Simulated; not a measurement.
# ZnSiAg2Se4 (element-swapped structure): how the settings move a single-point run

Question: which choices in the input matter for ZnSiAg2Se4 (element-swapped structure)?

Computed with an electronic-structure code (reference: DFT PBE, plane waves, PAW, scalar-relativistic, no spin polarisation, unless a step's input says otherwise).

## 1. The structure to begin with

Symmetry: I-42m, No. 121, tetragonal system. The conventional cell has a = 5.737 Å, b = 5.737 Å, c = 11.295 Å, α = 90.00°, β = 90.00°, γ = 90.00°. Ag (site symmetry -4) has 4 Se at 2.48 Å as nearest neighbours. Si (site symmetry -42m) has 4 Se at 2.43 Å as nearest neighbours. Around Zn (site symmetry -42m) lie 4 Se at 2.50 Å. Se (site symmetry m) is surrounded by 1 Si at 2.43 Å and 2 Ag at 2.48 Å and 1 Zn at 2.50 Å.

Coordinates:

```xyz
8
Lattice="0.0000 5.7370 0.0000 5.7370 0.0000 0.0000 2.8685 2.8685 -5.6474" Properties=species:S:1:pos:R:3 pbc="T T T"
Ag    5.7370    2.8685   -2.8237
Ag    2.8685    5.7370   -2.8237
Si    2.8685    2.8685    0.0000
Zn    0.0000    0.0000    0.0000
Se    4.3354    4.3354   -4.2502
Se    1.4669    4.2700   -1.3972
Se    7.1385    7.1385   -4.2502
Se    4.2700    1.4669   -1.3972
```

## 2. Reference

File input.yaml:

```yaml
crystal:
  lattice:
    - [0.0, 5.736962, 0.0]
    - [5.736962, 0.0, 0.0]
    - [2.868481, 2.868481, -5.647396]
  atoms:
    - { symbol: Ag, position: [0.25, 0.75, 0.5] }
    - { symbol: Ag, position: [0.75, 0.25, 0.5] }
    - { symbol: Si, position: [0.5, 0.5, 0.0] }
    - { symbol: Zn, position: [0.0, 0.0, 0.0] }
    - { symbol: Se, position: [0.3794, 0.3794, 0.7526] }
    - { symbol: Se, position: [0.6206, 0.132, 0.2474] }
    - { symbol: Se, position: [0.868, 0.868, 0.7526] }
    - { symbol: Se, position: [0.132, 0.6206, 0.2474] }
  symmetry: { tolerance: 0.0003 }
kpoints:
  mp_grid: { grid: [4, 4, 4], shift: [0, 0, 0] }
magnetization:
  spin_polarized: false
scf:
  occupations: { method: fermi_dirac }
hamiltonian:
  pseudopotentials: { kind: paw }
  xc: pbe
basis:
  ecutwfc: 420
output:
  forces: true
  stress: true
  eigenvalues: true
  write_density: true
  write_potential: true
  elf: true
  volumetric_format: npy
```

The run is started by

```
$ dft run input.yaml --threads 1 --pin off --max-ram 2560MiB --backend cpu --events-out ev --progress --plain --runs-dir out
```

What it wrote (excerpt; [...] marks lines left out):

```text
Warning: RAYON_NUM_THREADS=1 ignored (pool sized by the plan → 1); use --threads N
[...]
Pseudopotentials: kind: paw
Pseudopotential: Ag, paw, valence charge 19, recommended cutoff 420 eV (normal), Ag.paw
Pseudopotential: Si, paw, valence charge 4, recommended cutoff 420 eV (normal), Si.paw
Pseudopotential: Zn, paw, valence charge 12, recommended cutoff 420 eV (normal), Zn.paw
Pseudopotential: Se, paw, valence charge 16, recommended cutoff 420 eV (normal), Se.paw
Functional definition: PBE
[...]
Crystal: 8 atoms, lattice volume = 185.871 Å³
Basis set: ecut = 420 eV, 3675 PW (Γ), exchange–correlation on 80×80×96 points (8 copies of the dense FFT grid, shifted against one another)
Bands: 71, of which v1, the nominal top of the filled ones, is band 59 counted from 1 (58 counted from 0)
Symmetry: 8 space group operations
Space group: I-42m (ITA 121), of the structure as read, at distance tolerance 1.7e-3 Å
k-points: 13 of 64 (time reversal used)
[...]
SCF iter   1: F=—  HF=-41014.283511 eV  |F-HF|=—  |Δ(HF+E_count)|=         —  Δρ=1.00e-3  dr2=1.78e-3  ethr=1.77e-3  ⟨swp⟩=5.8  Hψ=3301  notcnv=0  defer=18
[...]
SCF iter   8: F=-41014.288219 eV  HF=-41014.288219 eV  |F-HF|=6.27e-9  |Δ(HF+E_count)|=   1.85e-7  Δρ=2.07e-6  dr2=1.26e-8  ethr=8.47e-11  ⟨swp⟩=13.5  Hψ=6200  notcnv=0
[...]
SCF converged after 8 iterations
Free energy (F): -41014.288219 eV
[...]
E sigma→0 (E₀):  -41014.281147 eV
Entropy (-TS):   -0.014144 eV (-1.768 meV/atom)
Fermi energy:    8.844037 eV
[...]
--- Forces (eV/Å), atoms counted from 1 ---
  atom   1  Ag    -0.00000000    -0.00000000     0.00000000
  atom   2  Ag    -0.00000000     0.00000000     0.00000000
  atom   3  Si    -0.00000000     0.00000000     0.00000000
  atom   4  Zn     0.00000000     0.00000000     0.00000000
  atom   5  Se     0.53093278     0.53093278    -1.45847545
  atom   6  Se     0.53093278    -0.53093278     1.45847545
  atom   7  Se    -0.53093278    -0.53093278    -1.45847545
  atom   8  Se    -0.53093278     0.53093278     1.45847545
[...]
--- Stress (GPa, compression-positive) ---
        4.126224       0.000000       0.000000
        0.000000       4.126224       0.000000
        0.000000       0.000000       5.362481
  P = ⅓ Tr σ = 4.5383 GPa (45.383 kbar)
--- Band table (eV; the first three rows and the last of 13) ---
[...]
```

Run time: 18 s. Hardware: 1 thread of Arm Neoverse V2, shared host; peak memory 0.47 GiB.

## 3. Changing settings: hubbard.sites [{species: Ag, l: d, u_eff: 5.0}], hubbard.double_counting fll

Changes to input.yaml since step 2:

```diff
@@ -24,2 +24,3 @@
   xc: pbe
+  hubbard: { sites: [{ species: Ag, l: d, u_eff: 5.0 }], double_counting: fll }
 basis:
@@ -30,5 +31 @@
   eigenvalues: true
-  write_density: true
-  write_potential: true
-  elf: true
-  volumetric_format: npy
```

The run is started by

```
$ dft run input.yaml --threads 1 --pin off --max-ram 2560MiB --backend cpu --events-out ev --progress --plain --runs-dir out
```

What it wrote:

```text
Warning: RAYON_NUM_THREADS=1 ignored (pool sized by the plan → 1); use --threads N
Ag: projections on atomic orbitals take those of the free atom [Ar 3d10] 4s2 4p6 4d10 5s1, of charge +0.00 (hamiltonian.pseudopotentials.projection_atoms); the dataset's partial waves leave at most 1.2e-5 of an orbital's norm unspanned inside its sphere
Si: projections on atomic orbitals take those of the free atom [Ne] 3s2 3p2, of charge +0.00 (hamiltonian.pseudopotentials.projection_atoms); the dataset's partial waves leave at most 6.1e-8 of an orbital's norm unspanned inside its sphere
Zn: projections on atomic orbitals take those of the free atom [Ar] 3d10 4s2, of charge +0.00 (hamiltonian.pseudopotentials.projection_atoms); the dataset's partial waves leave at most 6.8e-7 of an orbital's norm unspanned inside its sphere
Se: projections on atomic orbitals take those of the free atom [Ar] 3d10 4s2 4p4, of charge +0.00 (hamiltonian.pseudopotentials.projection_atoms); the dataset's partial waves leave at most 2.3e-6 of an orbital's norm unspanned inside its sphere
Engine: dft, aarch64-unknown-linux-gnu
[... 6 set-up lines as earlier in the session ...]
  parameter kappa = 0.804
  parameter beta = 0.06672455060314922
  exchange = pbe_x(kappa = kappa, mu = beta*pi^2/3)
  correlation = pbe_c(beta = beta)
Crystal: 8 atoms, lattice volume = 185.871 Å³
Basis set: ecut = 420 eV, 3675 PW (Γ), exchange–correlation on 80×80×96 points (8 copies of the dense FFT grid, shifted against one another)
Bands: 71, of which v1, the nominal top of the filled ones, is band 59 counted from 1 (58 counted from 0)
[... 2 set-up lines as earlier in the session ...]
k-points: 13 of 64 (time reversal used)
Non-local potential: Ag, projectors of the file, l = 0: 3, l = 1: 2, l = 2: 2, l = 3: 1
Non-local potential: Si, projectors of the file, l = 0: 2, l = 1: 2, l = 2: 2
Non-local potential: Zn, projectors of the file, l = 0: 2, l = 1: 2, l = 2: 3, l = 3: 1
Non-local potential: Se, projectors of the file, l = 0: 2, l = 1: 2, l = 2: 3, l = 3: 1
PAW form: soft (Blöchl's): semilocal exchange-correlation on the pseudo side does not see the compensation charge
PAW one-centre angular grid: Ag, 590 points (default); XC on 64 Gauss nodes
PAW one-centre angular grid: Si, 110 points (default); XC on 64 Gauss nodes
PAW one-centre angular grid: Zn, 590 points (default); XC on 64 Gauss nodes
PAW one-centre angular grid: Se, 590 points (default); XC on 64 Gauss nodes
Initial density: superposition of atomic densities (chi_scale 0.1, normalization cell, long waves of neutral atoms under a Hubbard term (reshape's long-wave potential 0.01 eV rms, cloud 2.65 Å wide))
Initial wavefunctions: pseudopotential atomic-orbital guess
Functional: x = pbe(κ = 0.804, μ = 0.2195149727645171), c = pbe(β = 0.06672455060314922)
SCF iter   1: F=—  HF=-41014.927761 eV  |F-HF|=—  |Δ(HF+E_count)|=         —  Δρ=4.65e-2  dr2=4.13e0  ethr=3.10e-3  ⟨swp⟩=5.9  Hψ=3203  notcnv=0  defer=11
preconditioner: auto → Resta (q_TF=auto, 2.529 Å⁻¹)  ε∞=4.6  [insulator: Δε(μ)=0.419 eV  Ē_g=11.346 eV  σ=0.100 eV  W_gap=0.74  n_scr=60 (ndim 8)  ℏωp=21.4 eV  f_vac=0.056  D(μ)=0.11/eV (n_scr^D=0)  ε∞_Penn≈4.6]
SCF iter   2: F=—  HF=-41013.837345 eV  |F-HF|=—  |Δ(HF+E_count)|=    1.09e0  Δρ=1.78e-2  dr2=5.73e-1  ethr=3.10e-3  ⟨swp⟩=2.8  Hψ=1558  notcnv=0  defer=38
SCF iter   3: F=—  HF=-41013.680470 eV  |F-HF|=—  |Δ(HF+E_count)|=   1.57e-1  Δρ=1.07e-2  dr2=1.81e-1  ethr=4.86e-4  ⟨swp⟩=2.0  Hψ=1530  notcnv=0  defer=38
SCF iter   4: F=—  HF=-41013.646045 eV  |F-HF|=—  |Δ(HF+E_count)|=   3.44e-2  Δρ=4.82e-3  dr2=3.26e-2  ethr=1.53e-4  ⟨swp⟩=2.0  Hψ=1347  notcnv=0  defer=38
SCF iter   5: F=—  HF=-41013.640234 eV  |F-HF|=—  |Δ(HF+E_count)|=   5.81e-3  Δρ=1.33e-3  dr2=4.24e-3  ethr=2.77e-5  ⟨swp⟩=2.0  Hψ=1377  notcnv=0  defer=38
SCF iter   6: F=—  HF=-41013.642408 eV  |F-HF|=—  |Δ(HF+E_count)|=   2.17e-3  Δρ=3.22e-4  dr2=2.74e-4  ethr=3.59e-6  ⟨swp⟩=2.0  Hψ=1288  notcnv=0  defer=38
SCF iter   7: F=—  HF=-41013.642781 eV  |F-HF|=—  |Δ(HF+E_count)|=   3.73e-4  Δρ=1.39e-4  dr2=4.85e-5  ethr=2.32e-7  ⟨swp⟩=2.0  Hψ=1290  notcnv=0  defer=38
SCF iter   8: F=—  HF=-41013.642856 eV  |F-HF|=—  |Δ(HF+E_count)|=   7.47e-5  Δρ=4.16e-5  dr2=3.14e-6  ethr=4.11e-8  ⟨swp⟩=2.0  Hψ=1550  notcnv=0  defer=38
SCF iter   9: F=—  HF=-41013.642856 eV  |F-HF|=—  |Δ(HF+E_count)|=   4.61e-7  Δρ=1.43e-5  dr2=3.60e-7  ethr=2.66e-9  ⟨swp⟩=2.0  Hψ=1627  notcnv=0  defer=38
SCF iter  10: F=-41013.642857 eV  HF=-41013.642857 eV  |F-HF|=1.28e-7  |Δ(HF+E_count)|=   7.19e-7  Δρ=6.19e-6  dr2=7.09e-8  ethr=8.47e-11  ⟨swp⟩=11.2  Hψ=4237  notcnv=0
SCF 1 converged in 10 iterations: F = -41013.642857 eV  dr2 = 7.09e-8
SCF converged after 10 iterations
Free energy (F): -41013.642857 eV
Harris-Foulkes:  -41013.642857 eV  (|F-HF|=1.28e-7)
Internal energy: -41013.634567 eV  (E = F + TS)
E sigma→0 (E₀):  -41013.638712 eV
Entropy (-TS):   -0.008290 eV (-1.036 meV/atom)
Fermi energy:    8.594032 eV
--- Per-component energies (eV) ---
  E_band       = -2290.702530
  E_kinetic    = 1707.042189
  E_local      = -18918.902123  (includes V_loc(G=0)·N_el)
  E_nonlocal   = -1580.146037
  E_hartree    = 8932.401594
  E_xc         = -979.437440
  E_vxc        = -962.055388  (∫ρ·V_xc dr)
  E_hubbard    = 0.529392  (on-site DFT+U / exact-exchange correction)
  E_vhub       = -48.405658  (the Hubbard potential's part of the band-sum identity)
  E_paw        = -17794.048403  (= ΣΔE_a)
  E_vpaw       = -353.044186  (= ΣTr[D̂ρ^β])
  E_aug_tail   = -0.002108  (compensation charges beyond the density's cutoff)
  E_ewald      = -12381.071631
  E_smearing   = -0.008290  (= −TS)
  E_closure    = 0.000000  (closes the sum)
  Σ components = -41013.642857   (vs F -41013.642857, Δ=0.00e0)
--- Forces (eV/Å), atoms counted from 1 ---
  atom   1  Ag    -0.00000000     0.00000000     0.00000000
  atom   2  Ag    -0.00000000     0.00000000     0.00000000
  atom   3  Si    -0.00000000     0.00000000     0.00000000
  atom   4  Zn     0.00000000     0.00000000     0.00000000
  atom   5  Se     0.58814761     0.58814761    -1.73948346
  atom   6  Se     0.58814761    -0.58814761     1.73948346
  atom   7  Se    -0.58814761    -0.58814761    -1.73948346
  atom   8  Se    -0.58814761     0.58814761     1.73948346
  max |Σ_I F_I| component: 1.11e-16 eV/Å
--- Stress (GPa, compression-positive) ---
        4.765898       0.000000       0.000000
        0.000000       4.765898       0.000000
        0.000000       0.000000       6.102539
  P = ⅓ Tr σ = 5.2114 GPa (52.114 kbar)
--- Band table (eV; the first three rows and the last of 13) ---
  k-point 0: bands = ["-82.2728", "-82.2727", "-45.8154", "-45.8154", "-45.8146", "-45.8146", "-45.7722", "-45.7720", "-39.2099", "-39.2097", "-39.2096", "-39.2096", "-39.1849", "-39.1848", "-39.1844", "-39.1844", "-39.1557", "-39.1555", "-39.1555", "-39.1555", "-39.0671", "-39.0670", "-39.0667", "-39.0667", "-39.0642", "-39.0638", "-39.0638", "-39.0635", "-5.6074", "-4.5569", "-4.5569", "-4.5418", "0.5054", "1.4623", "1.4853", "1.4853", "1.6365", "1.6389", "1.8795", "2.0333", "2.0333", "2.1622", "2.3394", "2.3668", "2.6106", "2.7297", "2.7728", "2.7728", "3.8965", "4.6644", "4.6644", "4.7012", "4.9899", "5.6799", "5.7862", "5.7862", "8.1399", "8.3831", "8.3831", "8.6422", "10.3663", "11.7783", "12.0892", "12.1004", "12.1004", "13.7683", "13.7683", "13.7726", "15.6576", "15.6576", "15.6935"]
  k-point 1: bands = ["-82.2728", "-82.2727", "-45.8154", "-45.8154", "-45.8146", "-45.8146", "-45.7722", "-45.7720", "-39.2100", "-39.2097", "-39.2096", "-39.2096", "-39.1849", "-39.1847", "-39.1844", "-39.1844", "-39.1557", "-39.1555", "-39.1555", "-39.1555", "-39.0672", "-39.0669", "-39.0667", "-39.0667", "-39.0642", "-39.0638", "-39.0638", "-39.0636", "-5.5073", "-4.6710", "-4.5565", "-4.5565", "0.3478", "1.4756", "1.5073", "1.5073", "1.6213", "1.6348", "1.8563", "1.9766", "1.9766", "2.2989", "2.3721", "2.4244", "2.5686", "2.6706", "2.6706", "2.7294", "4.3560", "4.4667", "4.8899", "4.9268", "4.9268", "6.0534", "6.0534", "6.2109", "6.8823", "7.9356", "7.9356", "9.7009", "10.3782", "11.4523", "11.4688", "11.4688", "12.3617", "13.6944", "13.7809", "13.8372", "13.8372", "16.2646", "17.0500"]
  k-point 2: bands = ["-82.2728", "-82.2727", "-45.8154", "-45.8154", "-45.8145", "-45.8145", "-45.7722", "-45.7720", "-39.2100", "-39.2097", "-39.2096", "-39.2096", "-39.1849", "-39.1847", "-39.1844", "-39.1844", "-39.1557", "-39.1555", "-39.1555", "-39.1555", "-39.0673", "-39.0668", "-39.0667", "-39.0667", "-39.0642", "-39.0638", "-39.0638", "-39.0636", "-5.3630", "-4.8441", "-4.5561", "-4.5561", "0.2335", "1.5038", "1.5333", "1.5333", "1.6053", "1.6410", "1.6782", "1.9208", "1.9208", "2.3280", "2.3792", "2.5269", "2.5778", "2.5778", "2.7289", "2.8360", "4.3311", "4.4305", "5.2361", "5.2361", "5.4997", "5.7316", "6.3648", "6.3648", "6.6853", "7.4591", "7.4591", "10.0273", "10.4131", "10.7873", "10.7873", "11.2257", "12.7388", "13.0790", "13.7367", "14.4361", "14.4361", "15.9111", "16.4115"]
  k-point 12: bands = ["-82.2728", "-82.2728", "-45.8154", "-45.8154", "-45.8145", "-45.8145", "-45.7721", "-45.7721", "-39.2098", "-39.2097", "-39.2097", "-39.2097", "-39.1846", "-39.1846", "-39.1846", "-39.1846", "-39.1556", "-39.1556", "-39.1555", "-39.1553", "-39.0671", "-39.0671", "-39.0667", "-39.0666", "-39.0639", "-39.0639", "-39.0638", "-39.0638", "-5.1588", "-4.7752", "-4.6979", "-4.6979", "0.4635", "1.4927", "1.4927", "1.5536", "1.5844", "1.6316", "1.9548", "1.9548", "2.0270", "2.0947", "2.1523", "2.4840", "2.4840", "2.7939", "2.7939", "3.1365", "3.2820", "3.7757", "3.7757", "5.9091", "5.9270", "5.9270", "6.1824", "7.1041", "7.1041", "7.8207", "8.0783", "9.4289", "9.9859", "12.1013", "12.1013", "12.8772", "13.2649", "13.2649", "13.4287", "15.0017", "15.0017", "15.1234", "15.5690"]
Occupation matrices written to <dir>
```

It took 18 s on 1 thread of Arm Neoverse V2, shared host; peak memory 0.56 GiB.

Changing the Hubbard U moves the energy by +80.7 meV/atom, and the pressure goes from 4.5 to 5.2 GPa, a gap of 0.26 eV opens on the mesh and the largest force goes from 1.64 to 1.93 eV/Å. The U term adds an energy of its own, so the shift says nothing about which run is better. U shifts the shell's levels, filled ones down and empty ones up, which widens the gap here.

## 4. Changed: n_extra_bands 4

Changes to input.yaml since step 2:

```diff
@@ -21,2 +21,3 @@
   occupations: { method: fermi_dirac }
+  n_extra_bands: 4
 hamiltonian:
```

The run is started by

```
$ dft run input.yaml --threads 1 --pin off --max-ram 2560MiB --backend cpu --events-out ev --progress --plain --runs-dir out
```

What it wrote (excerpt; [...] marks lines left out):

```text
Warning: RAYON_NUM_THREADS=1 ignored (pool sized by the plan → 1); use --threads N
scf.n_extra_bands = 4 over 59 filled bands (N_el = 118.0): the run solves 63 bands
[...]
[... 6 set-up lines as earlier in the session ...]
[...]
Crystal: 8 atoms, lattice volume = 185.871 Å³
Basis set: ecut = 420 eV, 3675 PW (Γ), exchange–correlation on 80×80×96 points (8 copies of the dense FFT grid, shifted against one another)
Bands: 63, of which v1, the nominal top of the filled ones, is band 59 counted from 1 (58 counted from 0)
[... 1 set-up line as earlier in the session ...]
[...]
SCF converged after 8 iterations
Free energy (F): -41014.288219 eV
[...]
E sigma→0 (E₀):  -41014.281147 eV
Entropy (-TS):   -0.014144 eV (-1.768 meV/atom)
Fermi energy:    8.844035 eV
[...]
--- Forces (eV/Å), atoms counted from 1 ---
  atom   1  Ag    -0.00000000     0.00000000     0.00000000
  atom   2  Ag    -0.00000000    -0.00000000     0.00000000
  atom   3  Si    -0.00000000     0.00000000     0.00000000
  atom   4  Zn     0.00000000     0.00000000     0.00000000
  atom   5  Se     0.53093441     0.53093441    -1.45847898
  atom   6  Se     0.53093441    -0.53093441     1.45847898
  atom   7  Se    -0.53093441    -0.53093441    -1.45847898
  atom   8  Se    -0.53093441     0.53093441     1.45847898
[...]
--- Stress (GPa, compression-positive) ---
        4.126196       0.000000       0.000000
        0.000000       4.126196       0.000000
        0.000000       0.000000       5.362454
  P = ⅓ Tr σ = 4.5383 GPa (45.383 kbar)
--- Band table (eV; the first three rows and the last of 13) ---
[...]
```

Wall time 16 s (1 thread of Arm Neoverse V2, shared host); peak memory 0.47 GiB.

Energy and cycle count are those of the reference, so the change (band count) left the result and the number of cycles as they were.

(Part 1 of 2 ends here.)
